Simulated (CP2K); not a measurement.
**CH6BFOSi (SMILES OB([SiH3])CF): PM3**

What is the energy change on altering one bond length of CH6BFOSi at PM3? 

The calculation is run with CP2K 2026.2.

4 further runs of the same task are left out: 1 that didn't finish, 3 set aside as unsound or not needed.

## 1. Starting point

The species is CH6BFOSi (11 atoms), meant as a singlet with charge 0. As SMILES, `OB([SiH3])CF`. Geometry: relaxed at GFN2-xTB. This is one conformer, not always the lowest.

Bond lengths: O1–B2 1.336 Å, B2–Si3 1.984 Å, B2–C4 1.600 Å, C4–F5 1.388 Å, O1–H6 0.958 Å, Si3–H7 1.476 Å, Si3–H8 1.460 Å, Si3–H9 1.475 Å, C4–H10 1.097 Å, C4–H11 1.097 Å. Some angles: O1–B2–Si3 124.4°, O1–B2–C4 113.0°, Si3–B2–C4 122.7°, B2–C4–F5 113.2°, B2–O1–H6 118.8°, B2–Si3–H7 110.5°, B2–Si3–H8 116.5°, B2–Si3–H9 110.8°, B2–C4–H10 112.0°, B2–C4–H11 112.3°.

## 2. The energy at PM3

Contents of qs.inp:

```
&GLOBAL
    PROJECT qs
    RUN_TYPE ENERGY
    PRINT_LEVEL MEDIUM
&END

&FORCE_EVAL
    METHOD QUICKSTEP
    &DFT
        &QS
            METHOD PM3
            EPS_DEFAULT 1.0E-10
            &SE
                &COULOMB
                    CUTOFF [angstrom] 50
                    RC_RANGE [angstrom] 0
                &END
                &EXCHANGE
                    CUTOFF [angstrom] 50
                    RC_RANGE [angstrom] 0
                &END
            &END
        &END
        &POISSON
            PERIODIC NONE
            POISSON_SOLVER ANALYTIC
        &END
        &SCF
            SCF_GUESS ATOMIC
            EPS_SCF 1.0E-07
            MAX_SCF 80
            ADDED_MOS 2
            &DIAGONALIZATION
                ALGORITHM STANDARD
            &END
            &MIXING
                METHOD DIRECT_P_MIXING
                ALPHA 0.4
            &END
        &END
        &PRINT
            &MOMENTS
                PERIODIC F
                REFERENCE COM
                MAX_MOMENT 1
            &END
            &MO ON
                ENERGIES T
                OCCUPATION_NUMBERS T
                NDIGITS 6
                &EACH
                    QS_SCF 0
                &END
                ADD_LAST NUMERIC
            &END
            &HIRSHFELD OFF
            &END
        &END
    &END
    # structure
    &SUBSYS
        # box in angstrom
        &CELL
            ABC 16.3 16.1 16.7
            PERIODIC NONE
        &END
        &COORD
            O     -1.755230     0.526850     0.138220
            B     -0.499670     0.069210     0.131450
            Si     0.918410     0.708320    -1.099640
            C     -0.246010    -1.073550     1.222830
            F      1.068790    -1.517620     1.254900
            H     -1.999340     1.212710    -0.484880
            H      0.966560     2.183930    -1.112900
            H      2.274840     0.240550    -0.831280
            H      0.603280     0.346970    -2.494060
            H     -0.858600    -1.963380     1.034800
            H     -0.473030    -0.733960     2.240540
        &END
        &TOPOLOGY
            &CENTER_COORDINATES
            &END
        &END
    &END
&END
```

The run is started by

```sh
OMP_NUM_THREADS=1 cp2k.psmp -i qs.inp > qs.out 2>&1
```

Output (excerpt; [...] marks lines left out):

```text
CP2K| version string:                                       CP2K version 2026.2
[...]
 GLOBAL| Method name                                                        CP2K
[...]
 GLOBAL| Run type                                                         ENERGY
[...]
                             - Atoms:                                         11
[...]
                             - Spherical basis functions:                     26
[...]
 Number of electrons:                                                         30
[...]
     1 P_Mix/Diag. 0.40E+00    0.0     0.87678242       -33.4817104732 -3.35E+01
[...]
    22 DIIS/Diag.  0.43E-07    0.0     0.00000003       -39.5575156758 -1.35E-13
  *** SCF run converged in    22 steps ***
  Core-core repulsion energy [eV]:                           1958.24463677912195
  Core Hamiltonian energy [eV]:                             -1746.59622160638423
  Two-electron integral energy [eV]:                        -2576.12631727784401
  Electronic energy [eV]:                                   -3034.65938024530578
  Total energy [eV]:                                        -1076.41474346618406
  Atomic reference energy [eV]:                              1071.38050867588618
  Heat of formation [kcal/mol]:                              -116.09222137663980
[...]
 SE_DIPOLE| Moment [Debye]          1.68219193      -1.22286167       0.73675138
 SE_DIPOLE| Derivative [a.u.]       0.00000000       0.00000000       0.00000000
 ENERGY| Total FORCE_EVAL ( QS ) energy [hartree]            -39.557515675809093
[...]
```

Wall time 0.24 s (1 thread of Arm Neoverse V2, shared host).

## 3. The distorted shape at the same level

Contents of calc.inp:

```
&GLOBAL
    PROJECT calc
    RUN_TYPE ENERGY
    PRINT_LEVEL MEDIUM
&END GLOBAL
&FORCE_EVAL
    METHOD Quickstep
    &DFT
        CHARGE 0
        MULTIPLICITY 1
        # Quickstep
        &QS
            METHOD PM3
            EPS_DEFAULT 1.0E-10
            &SE
                &COULOMB
                    CUTOFF [angstrom] 50
                    RC_RANGE [angstrom] 0
                &END COULOMB
                &EXCHANGE
                    CUTOFF [angstrom] 50
                    RC_RANGE [angstrom] 0
                &END EXCHANGE
            &END SE
        &END QS
        &POISSON
            PERIODIC NONE
            POISSON_SOLVER ANALYTIC
        &END POISSON
        &SCF
            SCF_GUESS ATOMIC
            EPS_SCF 1.0E-07
            MAX_SCF 80
            ADDED_MOS 2
            &DIAGONALIZATION
                ALGORITHM STANDARD
            &END DIAGONALIZATION
            &MIXING
                METHOD DIRECT_P_MIXING
                ALPHA 0.4
            &END MIXING
        &END SCF
        # extra output
        &PRINT
            &MOMENTS
                PERIODIC F
                REFERENCE COM
                MAX_MOMENT 1
            &END MOMENTS
            &MO ON
                ENERGIES T
                OCCUPATION_NUMBERS T
                NDIGITS 6
                &EACH
                    QS_SCF 0
                &END EACH
                ADD_LAST NUMERIC
            &END MO
            &HIRSHFELD OFF
            &END HIRSHFELD
        &END PRINT
    &END DFT
    &SUBSYS
        # box in angstrom
        &CELL
            ABC [angstrom] 16.3 16.1 17.3
            PERIODIC NONE
        &END CELL
        &COORD
            O     -1.619019     0.323098    -0.472401
            B     -0.363459    -0.134542    -0.479171
            Si     1.054621     0.504568    -1.710261
            C     -0.109799    -1.277302     0.612209
            F      1.205001    -1.721372     0.644279
            H     -1.863129     1.008958    -1.095501
            H      1.102771     1.980178    -1.723521
            H      2.411051     0.036798    -1.441901
            H      0.739491     0.143218    -3.104681
            H     -0.722389    -2.167132     0.424179
            H     -0.473030    -0.733960     2.240540
        &END COORD
        &TOPOLOGY
            &CENTER_COORDINATES
            &END CENTER_COORDINATES
        &END TOPOLOGY
    &END SUBSYS
&END FORCE_EVAL
```

The run is started by

```sh
OMP_NUM_THREADS=1 cp2k.psmp -i calc.inp > calc.out 2>&1
```

Output (excerpt; [...] marks lines left out):

```text
CP2K| version string:                                       CP2K version 2026.2
[...]
 GLOBAL| Method name                                                        CP2K
[...]
 GLOBAL| Run type                                                         ENERGY
[...]
                             - Atoms:                                         11
[...]
                             - Spherical basis functions:                     26
[...]
 Number of electrons:                                                         30
[...]
     1 P_Mix/Diag. 0.40E+00    0.0     0.87608342       -33.6036655590 -3.36E+01
[...]
    25 DIIS/Diag.  0.71E-07    0.0     0.00000007       -39.4587122418 -4.97E-14
  *** SCF run converged in    25 steps ***
  Core-core repulsion energy [eV]:                           1929.07541227726369
  Core Hamiltonian energy [eV]:                             -1741.38092828673894
  Two-electron integral energy [eV]:                        -2522.84129857500784
  Electronic energy [eV]:                                   -3002.80157757424286
  Total energy [eV]:                                        -1073.72616529697893
  Atomic reference energy [eV]:                              1071.38050867588618
  Heat of formation [kcal/mol]:                               -54.09213099362761
[...]
 SE_DIPOLE| Moment [Debye]          1.63552191      -1.12856155       0.87265466
 SE_DIPOLE| Derivative [a.u.]       0.00000000       0.00000000       0.00000000
 ENERGY| Total FORCE_EVAL ( QS ) energy [hartree]            -39.458712241798608
[...]
```

It took 0.24 s on 1 thread of Arm Neoverse V2, shared host.

## 4. Results

At PM3:

| quantity | value |
| --- | --- |
| first shape: total energy | -39.55752 Eh |
| first shape: dipole moment | 2.21 D |
| first shape: HOMO energy | -10.51 eV |
| first shape: LUMO energy | -0.16 eV |
| first shape: HOMO–LUMO gap | 10.36 eV |
| first shape: heat of formation | -116.1 kcal/mol |
| distorted shape: total energy | -39.45871 Eh |
| distorted shape: dipole moment | 2.17 D |
| distorted shape: HOMO energy | -10.44 eV |
| distorted shape: LUMO energy | -0.16 eV |
| distorted shape: HOMO–LUMO gap | 10.28 eV |
| distorted shape: heat of formation | -54.1 kcal/mol |
| energy change with the C4–H11 bond stretched from 1.097 to 1.755 Å | 2.689 eV |

**Reading.** With the C4–H11 bond stretched from 1.097 to 1.755 Å the energy rises by 2.69 eV (259 kJ/mol). The first shape isn't relaxed at this level, so the change isn't measured from a minimum.
